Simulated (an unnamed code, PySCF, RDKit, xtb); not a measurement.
# Ga2H6S2: which of the isomers drawn lies lowest?, part 2 of 2

Which of a sample of isomers of Ga2H6S2 is the most stable in the gas at 298.15 K, and what are its properties? The sample is small against all isomers, and the most stable one of this formula need not be in it. One structure proposed beforehand is put among the starts (marked given), to see whether the search confirms or beats it.

xtb, the unnamed code and PySCF; isolated molecules. Earlier steps stand in the parts before.

### Step 11. c519a at MP2/def2-TZVPP

The input, input.yaml:

```yaml
crystal:
  periodic: [false, false, false]
  atoms:
    - {symbol: Ga, position_ang: [0.737564, -0.694961, -1.318958]}
    - {symbol: Ga, position_ang: [-1.208291, 0.326379, 1.076466]}
    - {symbol: S, position_ang: [-0.542168, 1.332790, -1.017319]}
    - {symbol: S, position_ang: [0.475655, -1.404188, 0.976464]}
    - {symbol: H, position_ang: [0.469065, 2.073571, -0.511706]}
    - {symbol: H, position_ang: [-0.182442, -1.641389, -2.148795]}
    - {symbol: H, position_ang: [2.232165, -0.297275, -1.536119]}
    - {symbol: H, position_ang: [1.485304, -0.659171, 1.478996]}
    - {symbol: H, position_ang: [-2.557021, -0.395063, 0.774433]}
    - {symbol: H, position_ang: [-0.826732, 1.308206, 2.229539]}
basis:
  gaussian:
    orbitals: def2-TZVPP
correlation:
  method: mp2
  frozen_orbitals: {S: 5, Ga: 9, H: 0}
```

Started as:

```console
$ dft run input.yaml --threads 2 --pin off --max-ram 6090MiB --events-out events.jsonl --progress --plain --runs-dir runs
```

The log of the run (excerpt; [...] marks lines left out):

```text
Warning: RAYON_NUM_THREADS=2 ignored (pool sized by the plan → 2); use --threads N
Functional definition: HF
  name "HF"
[...]
1572 factors; integrals over basis functions are off by at most 9.4e-4 eV
[...]
mean field -126401.32161076 eV, -4645.1628913026 hartree, gradient 2.6e-6 eV, S^2 0.000000; 0 other end points of the search recorded, 0 dependent functions left out
28 core orbitals not correlated: weight in the atoms' cores, before any rotation towards them, 1.000 or more for the frozen orbitals, at most 0.000 for the correlated occupied ones
reference -126401.32161076 eV, -4645.1628913026 hartree; 22, 22 occupied and 214, 214 virtual orbitals, 1572 factors
second order -23.05181522 eV of doubles, -0.00000000 eV of singles
Total energy: -126424.37342598 eV, -4646.0100298867 hartree
```

Run time: 10 s. Hardware: 2 threads of Arm Neoverse V2, shared host; peak memory 0.77 GiB.

### Step 12. c351c at CCSD(T)/def2-SVP

The input, input.yaml:

```yaml
basis:
  gaussian:
    orbitals: def2-SVP
crystal:
  periodic: [false, false, false]
  atoms:
    - {symbol: Ga, position_ang: [-1.008553, 0.558569, -0.767959]}
    - {symbol: Ga, position_ang: [0.522546, -1.772437, -0.411351]}
    - {symbol: S, position_ang: [-1.343179, 1.627877, 1.153015]}
    - {symbol: S, position_ang: [1.368760, 0.351310, -1.156580]}
    - {symbol: H, position_ang: [-0.767865, 0.661502, 1.902643]}
    - {symbol: H, position_ang: [-1.745789, 0.860699, -2.099501]}
    - {symbol: H, position_ang: [1.694391, 0.824708, 0.066819]}
    - {symbol: H, position_ang: [0.578057, -2.757508, -1.613232]}
    - {symbol: H, position_ang: [-1.115589, -1.138027, -0.422261]}
    - {symbol: H, position_ang: [0.875586, -1.946840, 1.096683]}
correlation:
  method: ccsd_t
  frozen_orbitals: {S: 5, Ga: 9, H: 0}
```

Started as:

```console
$ dft run input.yaml --threads 2 --pin off --max-ram 6090MiB --events-out events.jsonl --progress --plain --runs-dir runs
```

The log of the run (excerpt; [...] marks lines left out):

```text
Warning: RAYON_NUM_THREADS=2 ignored (pool sized by the plan → 2); use --threads N
[... 2 set-up lines as earlier in the session ...]
[...]
1275 factors; integrals over basis functions are off by at most 1.3e-3 eV
[...]
mean field -126379.83946279 eV, -4644.3734369256 hartree, gradient 2.4e-6 eV, S^2 0.000000; 0 other end points of the search recorded, 0 dependent functions left out
28 core orbitals not correlated: weight in the atoms' cores, before any rotation towards them, 1.000 or more for the frozen orbitals, at most 0.000 for the correlated occupied ones
reference -126379.83946279 eV, -4644.3734369256 hartree; 22, 22 occupied and 80, 80 virtual orbitals, 1275 factors
second order -19.55230350 eV of doubles, -0.00000000 eV of singles
cycle   1  -19.62306606 eV  change   -7.1e-2 eV  update   1.2e-1
[...]
cycle   8  -20.47992510 eV  change   -3.5e-5 eV  update   4.1e-5
perturbative correction -0.67013793 eV, -0.0246271147 hartree
Total energy: -126400.98952582 eV, -4645.1506874059 hartree
```

Run time: 24 s. Hardware: 2 threads of Arm Neoverse V2, shared host; peak memory 0.69 GiB.

### Step 13. Putting it together

Energies in kcal/mol from c519a; G adds the thermal terms to the CCSD(T)/def2-SVP + MP2/def2-TZVPP - MP2/def2-SVP energy.

| label | SMILES | spin | PBE0-D4/def2-SVP | HF/def2-SVP | MP2/def2-SVP | CCSD(T)/def2-SVP + MP2/def2-TZVPP - MP2/def2-SVP | G | share at equilibrium | T1 |
| --- | --- | --- | --- | --- | --- | --- | --- | --- | --- |
| c519a | [SH]1[GaH2][SH][GaH2]1 ‡ | singlet | 0.0 | 0.0 | 0.0 | 0.0 | 0.0 | 100.0 % | 0.011 |
| c351c | [SH][GaH]1[H][GaH2][SH]1 ‡ | singlet | 9.9 | 10.7 | 10.2 | 8.0 | 5.7 | < 0.1 % | 0.012 |
| c351d | [SH][GaH]1[H][GaH2][SH]1 ‡ | singlet | 10.1 | 10.7 | 10.4 | 8.1 | 5.8 | < 0.1 % | 0.012 |

‡ marks the bonded skeleton alone, with all bonds drawn single: no Lewis structure was assigned that passes a check against the bond lengths.

Lowest found: c519a, `[SH]1[GaH2][SH][GaH2]1` ‡, a singlet. Bond lengths: Ga1–S3 2.417 Å, Ga2–S3 2.417 Å, Ga1–S4 2.417 Å, Ga2–S4 2.417 Å, S3–H5 1.352 Å, Ga1–H6 1.559 Å, Ga1–H7 1.562 Å, S4–H8 1.352 Å, Ga2–H9 1.559 Å, Ga2–H10 1.562 Å. Some angles: Ga1–S3–Ga2 84.5°, S3–Ga1–S4 94.0°, S3–Ga2–S4 94.0°, Ga1–S4–Ga2 84.5°, Ga1–S3–H5 96.3°, Ga2–S3–H5 96.3°, S3–Ga1–H6 105.3°, S3–Ga1–H7 108.1°, S4–Ga1–H6 105.3°, S4–Ga1–H7 108.1°.

```xyz
10

Ga    0.7376   -0.6950   -1.3190
Ga   -1.2083    0.3264    1.0765
S    -0.5422    1.3328   -1.0173
S     0.4757   -1.4042    0.9765
H     0.4691    2.0736   -0.5117
H    -0.1824   -1.6414   -2.1488
H     2.2322   -0.2973   -1.5361
H     1.4853   -0.6592    1.4790
H    -2.5570   -0.3951    0.7744
H    -0.8267    1.3082    2.2295
```

‡ marks the bonded skeleton alone, with all bonds drawn single: no Lewis structure was assigned that passes a check against the bond lengths.

### Step 14. Density, orbitals and dipole (PBE0/def2-TZVPD)

The input, input.yaml:

```yaml
crystal:
  periodic: [false, false, false]
  atoms:
    - {symbol: Ga, position_ang: [0.737564, -0.694961, -1.318958]}
    - {symbol: Ga, position_ang: [-1.208291, 0.326379, 1.076466]}
    - {symbol: S, position_ang: [-0.542168, 1.332790, -1.017319]}
    - {symbol: S, position_ang: [0.475655, -1.404188, 0.976464]}
    - {symbol: H, position_ang: [0.469065, 2.073571, -0.511706]}
    - {symbol: H, position_ang: [-0.182442, -1.641389, -2.148795]}
    - {symbol: H, position_ang: [2.232165, -0.297275, -1.536119]}
    - {symbol: H, position_ang: [1.485304, -0.659171, 1.478996]}
    - {symbol: H, position_ang: [-2.557021, -0.395063, 0.774433]}
    - {symbol: H, position_ang: [-0.826732, 1.308206, 2.229539]}
basis:
  gaussian:
    orbitals: def2-TZVPD
hamiltonian:
  xc: {name: PBE0}
output: {forces: true, orbitals: {seedname: orbitals}}
```

Started as:

```console
$ dft run input.yaml --threads 2 --pin off --max-ram 6090MiB --events-out events.jsonl --progress --plain --runs-dir runs
```

The log of the run (excerpt; [...] marks lines left out):

```text
Warning: RAYON_NUM_THREADS=2 ignored (pool sized by the plan → 2); use --threads N
[... 2 set-up lines as earlier in the session ...]
[...]
1784 factors; their error is unknown
[...]
mean field -126506.39671584 eV, -4649.0243301915 hartree, gradient 5.8e-5 eV, S^2 0.000000; 0 other end points of the search recorded, 0 dependent functions left out
[...]
reference -126506.39677462 eV, -4649.0243323516 hartree; 50, 50 occupied and 204, 204 virtual orbitals, 1784 factors
[...]
Atom 5 at    -0.182442    -1.641389    -2.148795 Å, force     0.007514     0.002586     0.000126 eV/Å
Atom 6 at     2.232165    -0.297275    -1.536119 Å, force    -0.017959    -0.016291    -0.012992 eV/Å
Atom 7 at     1.485304    -0.659171     1.478996 Å, force    -0.169827    -0.106654    -0.092536 eV/Å
Atom 8 at    -2.557021    -0.395063     0.774433 Å, force     0.003194     0.004935     0.005401 eV/Å
Atom 9 at    -0.826732     1.308206     2.229539 Å, force    -0.022683    -0.013749    -0.007279 eV/Å
Dipole moment:     0.249940     0.183701     0.124711 e Å
```

Run time: 18 s. Hardware: 2 threads of Arm Neoverse V2, shared host; peak memory 1.2 GiB.

### Step 15. Electronic excitations (TD-CAM-B3LYP/def2-SVPD)

An in-house driver calls PySCF's response routines at TD-CAM-B3LYP/def2-SVPD; it has no typed input.

The log of the run:

```text
coarse grid: 42296 points
cycle   1  E = -4649.2281305356  dE = -9.519e-01  |g| = 6.911e-01  |ddm| = 3.298e+00
cycle   2  E = -4649.2267222114  dE =  1.408e-03  |g| = 7.803e-01  |ddm| = 1.313e+00
cycle   3  E = -4649.2975420191  dE = -7.082e-02  |g| = 3.123e-02  |ddm| = 7.019e-01
cycle   4  E = -4649.2978131961  dE = -2.712e-04  |g| = 1.565e-02  |ddm| = 8.050e-02
cycle   5  E = -4649.2979060517  dE = -9.286e-05  |g| = 2.430e-03  |ddm| = 3.034e-02
cycle   6  E = -4649.2979089827  dE = -2.931e-06  |g| = 5.865e-04  |ddm| = 5.812e-03
final grid: 82304 points
cycle   7  E = -4649.2978886223  dE = -1.215e-07  |g| = 4.764e-04  |ddm| = 2.568e-03
cycle   8  E = -4649.2978886424  dE = -2.014e-08  |g| = 4.653e-04  |ddm| = 1.098e-03
cycle   9  E = -4649.2978886819  dE = -3.955e-08  |g| = 6.360e-05  |ddm| = 5.395e-04
cycle  10  E = -4649.2978886827  dE = -7.421e-10  |g| = 1.156e-05  |ddm| = 7.444e-05
converged SCF energy = -4649.2978886827

Static polarisability (au): isotropic 102.928, principal 90.644 105.477 112.663

Singlet excitations
state   eV       nm        f      main configurations
  1   6.4669    191.7   0.00000   H->L 0.93
  2   6.5150    190.3   0.01081   H-1->L+1 0.89
  3   6.5708    188.7   0.00002   H->L+1 0.88
  4   6.7081    184.8   0.00012   H-1->L 0.96
  5   6.7375    184.0   0.00000   H-1->L+2 0.85
  6   6.9213    179.1   0.00061   H->L+2 0.88
  7   7.2340    171.4   0.00966   H-2->L 0.82, H-3->L+6 0.09
  8   7.2781    170.4   0.00000   H->L+5 0.31, H-3->L 0.27, H-4->L+1 0.25

Triplet excitations (Tamm-Dancoff, eV): 6.1642 6.1977 6.2227
```

The roots found:

| excited state | energy (eV) | strength |
| --- | --- | --- |
| 1 | 6.467 | 0.0000 |
| 2 | 6.515 | 0.0108 |
| 3 | 6.571 | 0.0000 |
| 4 | 6.708 | 0.0001 |
| 5 | 6.737 | 0.0000 |
| 6 | 6.921 | 0.0006 |
| 7 | 7.234 | 0.0097 |
| 8 | 7.278 | 0.0000 |

### Step 16. NMR shieldings (GIAO PBE0/pcSseg-1)

An in-house driver calls PySCF's response routines at GIAO PBE0/pcSseg-1; it has no typed input.

The log of the run:

```text
coarse grid: 42296 points
cycle   1  E = -4648.4176791972  dE = -9.985e-01  |g| = 1.340e+00  |ddm| = 3.082e+00
cycle   2  E = -4648.3323578877  dE =  8.532e-02  |g| = 1.553e+00  |ddm| = 1.407e+00
cycle   3  E = -4648.5506429841  dE = -2.183e-01  |g| = 9.959e-02  |ddm| = 9.011e-01
cycle   4  E = -4648.5518824980  dE = -1.240e-03  |g| = 2.296e-02  |ddm| = 1.063e-01
cycle   5  E = -4648.5520602144  dE = -1.777e-04  |g| = 3.079e-03  |ddm| = 3.535e-02
cycle   6  E = -4648.5520632138  dE = -2.999e-06  |g| = 7.000e-04  |ddm| = 4.573e-03
final grid: 82304 points
cycle   7  E = -4648.5520308121  dE = -5.669e-08  |g| = 7.446e-04  |ddm| = 2.750e-03
cycle   8  E = -4648.5520307854  dE =  2.664e-08  |g| = 8.208e-04  |ddm| = 2.121e-03
cycle   9  E = -4648.5520309784  dE = -1.929e-07  |g| = 4.933e-05  |ddm| = 1.090e-03
cycle  10  E = -4648.5520309786  dE = -2.619e-10  |g| = 1.113e-05  |ddm| = 3.250e-05
converged SCF energy = -4648.5520309786

GIAO shielding tensors (ppm)
atom      isotropic    diamagn.    paramagn.     s11        s22        s33       span
  0 Ga    1500.680    2637.811   -1137.132   1429.753   1450.872   1621.415    191.662
  1 Ga    1500.664    2637.816   -1137.152   1429.725   1450.843   1621.422    191.697
  2 S      707.014    1058.212    -351.198    677.913    686.050    757.079     79.166
  3 S      706.994    1058.210    -351.216    677.891    686.014    757.077     79.185
  4 H       29.951      30.058      -0.107     24.715     25.425     39.713     14.999
  5 H       26.347      28.048      -1.701     20.775     21.182     37.084     16.309
  6 H       26.328      28.027      -1.699     20.737     20.945     37.301     16.564
  7 H       29.951      30.058      -0.106     24.715     25.425     39.714     14.999
  8 H       26.347      28.052      -1.705     20.775     21.182     37.084     16.309
  9 H       26.328      28.034      -1.706     20.737     20.946     37.301     16.564
```

Isotropic shieldings (absolute, not shifts):

| atoms | shielding (ppm) |
| --- | --- |
| Ga1 | 1500.7 |
| Ga2 | 1500.7 |
| S3 | 707.0 |
| S4 | 707.0 |
| H5 | 29.95 |
| H6 | 26.35 |
| H7 | 26.33 |
| H8 | 29.95 |
| H9 | 26.35 |
| H10 | 26.33 |

### Step 17. The cation at the same geometry (PBE0/def2-TZVPD)

input.yaml: that of step 14 with these lines changed.

```diff
@@ -16,4 +16,7 @@
     orbitals: def2-TZVPD
+total_charge: 1
+magnetization:
+  spin_polarized: true
+  initial_magnetization: 1
 hamiltonian:
-  xc: {name: PBE0}
-output: {forces: true, orbitals: {seedname: orbitals}}
+  xc: pbe0
```

Started as:

```console
$ dft run input.yaml --threads 2 --pin off --max-ram 6090MiB --events-out events.jsonl --progress --plain --runs-dir runs
```

The log of the run (excerpt; [...] marks lines left out):

```text
Warning: RAYON_NUM_THREADS=2 ignored (pool sized by the plan → 2); use --threads N
[... 2 set-up lines as earlier in the session ...]
[...]
1784 factors; their error is unknown
[...]
mean field -126496.58176642 eV, -4648.6636374531 hartree, gradient 7.8e-6 eV, S^2 0.758717; 7 other end points of the search recorded, 0 dependent functions left out
reference -126496.58181594 eV, -4648.6636392733 hartree; 50, 49 occupied and 204, 205 virtual orbitals, 1784 factors
Total energy: -126496.58181594 eV, -4648.6636392733 hartree
```

Wall time 1.9 min (2 threads of Arm Neoverse V2, shared host); peak memory 2.2 GiB.

Difference from the parent: 9.81 eV.

### Step 18. The anion at the same geometry (PBE0/def2-TZVPD)

input.yaml: that of step 17 with these lines changed.

```diff
@@ -16,3 +16,3 @@
     orbitals: def2-TZVPD
-total_charge: 1
+total_charge: -1
 magnetization:
@@ -21,2 +21,4 @@
 hamiltonian:
-  xc: pbe0
+  xc: {name: PBE0}
+scf:
+  lower_state_search: "off"
```

Started as:

```console
$ dft run input.yaml --threads 2 --pin off --max-ram 6090MiB --events-out events.jsonl --progress --plain --runs-dir runs
```

The log of the run (excerpt; [...] marks lines left out):

```text
Warning: RAYON_NUM_THREADS=2 ignored (pool sized by the plan → 2); use --threads N
[... 2 set-up lines as earlier in the session ...]
[...]
1784 factors; their error is unknown
[...]
mean field -126505.94800532 eV, -4649.0078403840 hartree, gradient 7.5e-6 eV, S^2 0.751275; 0 other end points of the search recorded, 0 dependent functions left out
reference -126505.94805136 eV, -4649.0078420760 hartree; 51, 50 occupied and 203, 204 virtual orbitals, 1784 factors
Total energy: -126505.94805136 eV, -4649.0078420760 hartree
Checks for a lower state left out: stability, starts, cluster_reference, orbital_swaps, neighbouring_geometries, increment
```

Wall time 31 s (2 threads of Arm Neoverse V2, shared host); peak memory 1.3 GiB.

Parent less the species with the added electron: -0.45 eV. In this basis the extra electron isn't bound at this geometry, so the number hangs on the basis; a diffuse state bound by the dipole can't be described by it.

### Step 19. The triplet at the same geometry (PBE0/def2-TZVPD)

input.yaml: that of step 18 with these lines changed.

```diff
@@ -14,11 +14,4 @@
 basis:
-  gaussian:
-    orbitals: def2-TZVPD
-total_charge: -1
-magnetization:
-  spin_polarized: true
-  initial_magnetization: 1
-hamiltonian:
-  xc: {name: PBE0}
-scf:
-  lower_state_search: "off"
+  gaussian: {orbitals: def2-TZVPD}
+magnetization: {spin_polarized: true, initial_magnetization: 2}
+hamiltonian: {xc: pbe0}
```

Started as:

```console
$ dft run input.yaml --threads 2 --pin off --max-ram 6090MiB --events-out events.jsonl --progress --plain --runs-dir runs
```

The log of the run:

```text
Warning: RAYON_NUM_THREADS=2 ignored (pool sized by the plan → 2); use --threads N
[... 2 set-up lines as earlier in the session ...]
  parameter a = 0.25
  parameter kappa = 0.804
  parameter beta = 0.06672455060314922
  exchange = (1 - a)*pbe_x(kappa = kappa, mu = beta*pi^2/3) + a*exact_x
  correlation = pbe_c(beta = beta)
1784 factors; their error is unknown
mean field evaluation 1: about -126498.5165 eV, gradient 2.3e1 eV
mean field evaluation 2: about -126498.8272 eV, gradient 2.8e1 eV
mean field evaluation 4: about -126499.9844 eV, gradient 7.4e-1 eV
mean field evaluation 8: about -126499.9871 eV, gradient 2.0e-1 eV
mean field evaluation 16: about -126500.3743 eV, gradient 1.5e-3 eV
mean field evaluation 32: about -126500.3722 eV, gradient 5.6e-1 eV
mean field evaluation 64: about -126500.3790 eV, gradient 2.6e-2 eV
mean field evaluation 96: about -126500.3659 eV, gradient 5.5e-1 eV
```

Run time: 7.2 min. Hardware: 2 threads of Arm Neoverse V2, shared host.

The run was cut off at its time limit.

### Step 20. Outcome

This closing draws on all 2 parts.

| quantity | value |
| --- | --- |
| lowest structure found | [SH]1[GaH2][SH][GaH2]1 ‡, singlet |
| next finalist | [SH][GaH]1[H][GaH2][SH]1 ‡, singlet, 5.7 kcal/mol higher in G |
| share at equilibrium, among the finalists | 100.0 % |
| funnel | 36 starts, 27 minima at GFN2-xTB from these starts (30 with those found later), 9 screening runs, 1 rescued, 3 relaxed, 3 ranked |
| dipole moment (PBE0/def2-TZVPD) | 1.61 D |
| HOMO energy (PBE0/def2-TZVPD) | -8.06 eV |
| LUMO energy (PBE0/def2-TZVPD) | -0.69 eV |
| HOMO–LUMO gap (PBE0/def2-TZVPD) | 7.38 eV |
| lowest excitation (TD-CAM-B3LYP/def2-SVPD) | 6.47 eV (f = 0.000) |
| strongest of the states computed, same level | 6.51 eV (f = 0.011) |
| lowest triplet excitation, same level, Tamm-Dancoff | 6.16 eV |
| vertical ionisation energy | 9.81 eV |
| vertical electron affinity | -0.45 eV (unbound: the value depends on the basis) |

In words: `[SH]1[GaH2][SH][GaH2]1` ‡ comes out lowest. Among the finalists first place is clear (5.7 kcal/mol); structures outside the list aren't covered. With 5 minima in the window unscreened, the next finalist need not be the second lowest, and margin and share hold for the finalists alone. PBE0-D4/def2-SVP, HF/def2-SVP and MP2/def2-SVP already put its bonding pattern lowest among the structures in one piece. 5 minima inside the window were never screened. The structure proposed beforehand is the winner. Lowest found is not proven lowest: the search is finite, and each finalist counts with one conformer.

‡ marks the bonded skeleton alone, with all bonds drawn single: no Lewis structure was assigned that passes a check against the bond lengths.
